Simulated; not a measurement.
# Si64O (interstitial O in Si, 64-site cell): the cost of one run

Method: DFT r2SCAN, scalar-relativistic, plane waves, PAW.

### Step 1. The structure to begin with

Symmetry: C2, No. 5, monoclinic system. The conventional cell has a = 15.361 Å, b = 15.361 Å, c = 10.862 Å, α = 90.00°, β = 90.00°, γ = 90.00°. O (site symmetry 2) has 2 Si at 1.62 Å as nearest neighbours. Around Si (site symmetry 1) lie 1 O at 1.62 Å. Si (site symmetry 1) has 4 Si at 2.25 to 2.35 Å as nearest neighbours. Si (site symmetry 1) has 4 Si at 2.35 Å as nearest neighbours. Only part of the 33 independent sites is listed.

Coordinates:

```
O Si
1.0
    10.86200    0.00000    0.00000
     0.00000   10.86200    0.00000
     0.00000    0.00000   10.86200
O Si
1 64
Cartesian
  0.9289 0.4289 0.6789
  10.6311 10.6311 10.6311
  1.5887 1.5887 1.5887
  2.7155 0.0000 2.7155
  1.3578 9.5043 9.5043
  2.7155 2.7155 0.0000
  9.5043 9.5043 1.3578
  0.0000 2.7155 2.7155
  9.5043 1.3578 9.5043
  2.7155 8.1465 0.0000
  4.0732 9.5043 1.3578
  0.0000 8.1465 2.7155
  2.7155 0.0000 8.1465
  1.3578 9.5043 4.0732
  4.0732 1.3578 9.5043
  0.0000 2.7155 8.1465
  8.1465 0.0000 2.7155
  1.3578 4.0732 9.5043
  9.5043 1.3578 4.0732
  8.1465 2.7155 0.0000
  9.5043 4.0732 1.3578
  5.4310 0.0000 0.0000
  1.3578 6.7888 1.3578
  0.0000 8.1465 8.1465
  4.0732 1.3578 4.0732
  0.0000 0.0000 5.4310
  8.1465 8.1465 0.0000
  1.3578 1.3578 6.7888
  4.0732 4.0732 1.3578
  8.1465 0.0000 8.1465
  1.3578 4.0732 4.0732
  0.0000 5.4310 0.0000
  6.7888 1.3578 1.3578
  5.4310 2.7155 2.7155
  9.5043 6.7888 9.5043
  2.7155 2.7155 5.4310
  9.5043 9.5043 6.7888
  2.7155 5.4310 2.7155
  6.7888 9.5043 9.5043
  5.4310 8.1465 2.7155
  4.0732 6.7888 9.5043
  2.7155 8.1465 5.4310
  4.0732 9.5043 6.7888
  5.4310 2.7155 8.1465
  9.5043 6.7888 4.0732
  2.7155 5.4310 8.1465
  6.7888 9.5043 4.0732
  8.1465 2.7155 5.4310
  9.5043 4.0732 6.7888
  5.4310 8.1465 8.1465
  4.0732 6.7888 4.0732
  8.1465 5.4310 2.7155
  6.7888 4.0732 9.5043
  5.4310 0.0000 5.4310
  1.3578 6.7888 6.7888
  5.4310 5.4310 0.0000
  8.1465 8.1465 5.4310
  6.7888 6.7888 1.3578
  4.0732 4.0732 6.7888
  0.0000 5.4310 5.4310
  6.7888 1.3578 6.7888
  8.1465 5.4310 8.1465
  6.7888 4.0732 4.0732
  5.4310 5.4310 5.4310
  6.7888 6.7888 6.7888
```

### Step 2. Relaxing the atoms: Si64O defect cell, no spin

The input, input.yaml:

```yaml
crystal:
  lattice:
    - [10.862, 0.0, 0.0]
    - [0.0, 10.862, 0.0]
    - [0.0, 0.0, 10.862]
  atoms:
    - { symbol: O, position: [0.08551602, 0.03948398, 0.0625] }
    - { symbol: Si, position: [0.97873871, 0.97873871, 0.97873871] }
    - { symbol: Si, position: [0.14626129, 0.14626129, 0.14626129] }
    - { symbol: Si, position: [0.25, 0.0, 0.25] }
    - { symbol: Si, position: [0.125, 0.875, 0.875] }
    - { symbol: Si, position: [0.25, 0.25, 0.0] }
    - { symbol: Si, position: [0.875, 0.875, 0.125] }
    - { symbol: Si, position: [0.0, 0.25, 0.25] }
    - { symbol: Si, position: [0.875, 0.125, 0.875] }
    - { symbol: Si, position: [0.25, 0.75, 0.0] }
    - { symbol: Si, position: [0.375, 0.875, 0.125] }
    - { symbol: Si, position: [0.0, 0.75, 0.25] }
    - { symbol: Si, position: [0.25, 0.0, 0.75] }
    - { symbol: Si, position: [0.125, 0.875, 0.375] }
    - { symbol: Si, position: [0.375, 0.125, 0.875] }
    - { symbol: Si, position: [0.0, 0.25, 0.75] }
    - { symbol: Si, position: [0.75, 0.0, 0.25] }
    - { symbol: Si, position: [0.125, 0.375, 0.875] }
    - { symbol: Si, position: [0.875, 0.125, 0.375] }
    - { symbol: Si, position: [0.75, 0.25, 0.0] }
    - { symbol: Si, position: [0.875, 0.375, 0.125] }
    - { symbol: Si, position: [0.5, 0.0, 0.0] }
    - { symbol: Si, position: [0.125, 0.625, 0.125] }
    - { symbol: Si, position: [0.0, 0.75, 0.75] }
    - { symbol: Si, position: [0.375, 0.125, 0.375] }
    - { symbol: Si, position: [0.0, 0.0, 0.5] }
    - { symbol: Si, position: [0.75, 0.75, 0.0] }
    - { symbol: Si, position: [0.125, 0.125, 0.625] }
    - { symbol: Si, position: [0.375, 0.375, 0.125] }
    - { symbol: Si, position: [0.75, 0.0, 0.75] }
    - { symbol: Si, position: [0.125, 0.375, 0.375] }
    - { symbol: Si, position: [0.0, 0.5, 0.0] }
    - { symbol: Si, position: [0.625, 0.125, 0.125] }
    - { symbol: Si, position: [0.5, 0.25, 0.25] }
    - { symbol: Si, position: [0.875, 0.625, 0.875] }
    - { symbol: Si, position: [0.25, 0.25, 0.5] }
    - { symbol: Si, position: [0.875, 0.875, 0.625] }
    - { symbol: Si, position: [0.25, 0.5, 0.25] }
    - { symbol: Si, position: [0.625, 0.875, 0.875] }
    - { symbol: Si, position: [0.5, 0.75, 0.25] }
    - { symbol: Si, position: [0.375, 0.625, 0.875] }
    - { symbol: Si, position: [0.25, 0.75, 0.5] }
    - { symbol: Si, position: [0.375, 0.875, 0.625] }
    - { symbol: Si, position: [0.5, 0.25, 0.75] }
    - { symbol: Si, position: [0.875, 0.625, 0.375] }
    - { symbol: Si, position: [0.25, 0.5, 0.75] }
    - { symbol: Si, position: [0.625, 0.875, 0.375] }
    - { symbol: Si, position: [0.75, 0.25, 0.5] }
    - { symbol: Si, position: [0.875, 0.375, 0.625] }
    - { symbol: Si, position: [0.5, 0.75, 0.75] }
    - { symbol: Si, position: [0.375, 0.625, 0.375] }
    - { symbol: Si, position: [0.75, 0.5, 0.25] }
    - { symbol: Si, position: [0.625, 0.375, 0.875] }
    - { symbol: Si, position: [0.5, 0.0, 0.5] }
    - { symbol: Si, position: [0.125, 0.625, 0.625] }
    - { symbol: Si, position: [0.5, 0.5, 0.0] }
    - { symbol: Si, position: [0.75, 0.75, 0.5] }
    - { symbol: Si, position: [0.625, 0.625, 0.125] }
    - { symbol: Si, position: [0.375, 0.375, 0.625] }
    - { symbol: Si, position: [0.0, 0.5, 0.5] }
    - { symbol: Si, position: [0.625, 0.125, 0.625] }
    - { symbol: Si, position: [0.75, 0.5, 0.75] }
    - { symbol: Si, position: [0.625, 0.375, 0.375] }
    - { symbol: Si, position: [0.5, 0.5, 0.5] }
    - { symbol: Si, position: [0.625, 0.625, 0.625] }
scf:
  occupations: { method: fixed }
output:
  forces: true
  stress: false
  eigenvalues: true
kpoints:
  mp_grid: { grid: [2, 2, 2], shift: [0.5, 0.5, 0.5] }
hamiltonian:
  xc: r2scan
relax:
  f_tol: 0.003
  max_steps: 100
```

Command:

```sh
$ dft run input.yaml --threads 8 --pin off --max-ram 16384MiB --backend cpu --events-out ev --progress --plain --runs-dir out
```

**Question.** How long does this run take on 8 threads of Arm Neoverse V1, shared host, and how much memory does it need?

About 4.1 min, with a peak of 5.7 GiB.
